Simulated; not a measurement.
# C4H12Ni ([NiMe4]2-): the cost of one run

Program: an electronic-structure code, Gaussian basis. Level of theory: the settings change from run to run. These are calculated values, not measurements.

1 further run of the same task is left out (for a known fault of the program).

## 1. The molecule

An earlier PBE-D4/def2-SVPD relaxation fixed the geometry.

17 atoms, charge -2, spin multiplicity 1.

Atoms are counted from 1 here; the program's logs count them from 0.

Bond lengths: Ni1–C2 2.004 Å, Ni1–C6 2.003 Å, Ni1–C10 2.003 Å, Ni1–C14 2.004 Å, C2–H3 1.123 Å, C2–H4 1.124 Å, C2–H5 1.124 Å, C6–H7 1.124 Å, C6–H8 1.123 Å, C6–H9 1.124 Å, C10–H11 1.124 Å, C10–H12 1.124 Å, C10–H13 1.123 Å, C14–H15 1.124 Å, C14–H16 1.123 Å, C14–H17 1.124 Å. Angles: C2–Ni1–C6 90.0°, C2–Ni1–C10 179.9°, C2–Ni1–C14 90.0°, C6–Ni1–C10 90.0°, C6–Ni1–C14 179.9°, C10–Ni1–C14 90.0°, Ni1–C2–H3 115.8°, Ni1–C2–H4 109.7°, Ni1–C2–H5 110.3°, H3–C2–H4 107.2°, H3–C2–H5 107.2°, H4–C2–H5 106.2°, Ni1–C6–H7 109.7°, Ni1–C6–H8 115.8°, Ni1–C6–H9 110.3°, H7–C6–H8 107.1°, H7–C6–H9 106.2°, H8–C6–H9 107.2° and more.

## 2. CAM-B3LYP/def2-mTZVPP

Options: charge -3, multiplicity 2, atoms shaken by 0.03 Å, a point charge of -1.00 e beside it, D3(BJ) with three-body dispersion.

in.yaml

```yaml
crystal:
  periodic: [false, false, false]
  atoms:
    - {symbol: Ni, position_ang: [-0.007420, 0.044743, 0.046730]}
    - {symbol: C, position_ang: [2.051685, -0.059190, -0.039823]}
    - {symbol: H, position_ang: [2.428793, -1.073826, -0.144753]}
    - {symbol: H, position_ang: [2.404064, 0.437640, 0.783056]}
    - {symbol: H, position_ang: [2.366915, 0.586831, -0.939652]}
    - {symbol: C, position_ang: [0.044805, 2.070177, -0.007943]}
    - {symbol: H, position_ang: [-0.506783, 2.348746, -0.868397]}
    - {symbol: H, position_ang: [1.035858, 2.442520, 0.048605]}
    - {symbol: H, position_ang: [-0.527469, 2.416331, 0.972612]}
    - {symbol: C, position_ang: [-2.034763, 0.072393, 0.067383]}
    - {symbol: H, position_ang: [-2.413511, -0.494934, 1.004744]}
    - {symbol: H, position_ang: [-2.447220, -0.518902, -0.860191]}
    - {symbol: H, position_ang: [-2.516763, 1.019240, 0.037168]}
    - {symbol: C, position_ang: [-0.022380, -1.987072, -0.037624]}
    - {symbol: H, position_ang: [0.427337, -2.413425, -0.969301]}
    - {symbol: H, position_ang: [-1.039889, -2.543231, 0.123188]}
    - {symbol: H, position_ang: [0.547285, -2.440056, 0.890239]}
basis:
  gaussian: {orbitals: def2-mTZVPP, point_charges: [{charge: -1.00, position_ang: [7.105, -0.171, 0.074]}]}
total_charge: -3
magnetization: {spin_polarized: true, initial_magnetization: 1}
hamiltonian: {xc: {name: CAM-B3LYP}, dispersion: d3bjatm}
scf: {omitted_lower_state_checks: [starts]}
output: {forces: true}
```

Started as:

```sh
dft run in.yaml --threads 4 --pin off --events-out ev --progress --plain --max-ram 8704MiB
```

What time and memory should one allow on 4 threads of Intel Xeon 6975P-C, shared host?

About 28 s, with a peak of 0.94 GiB.
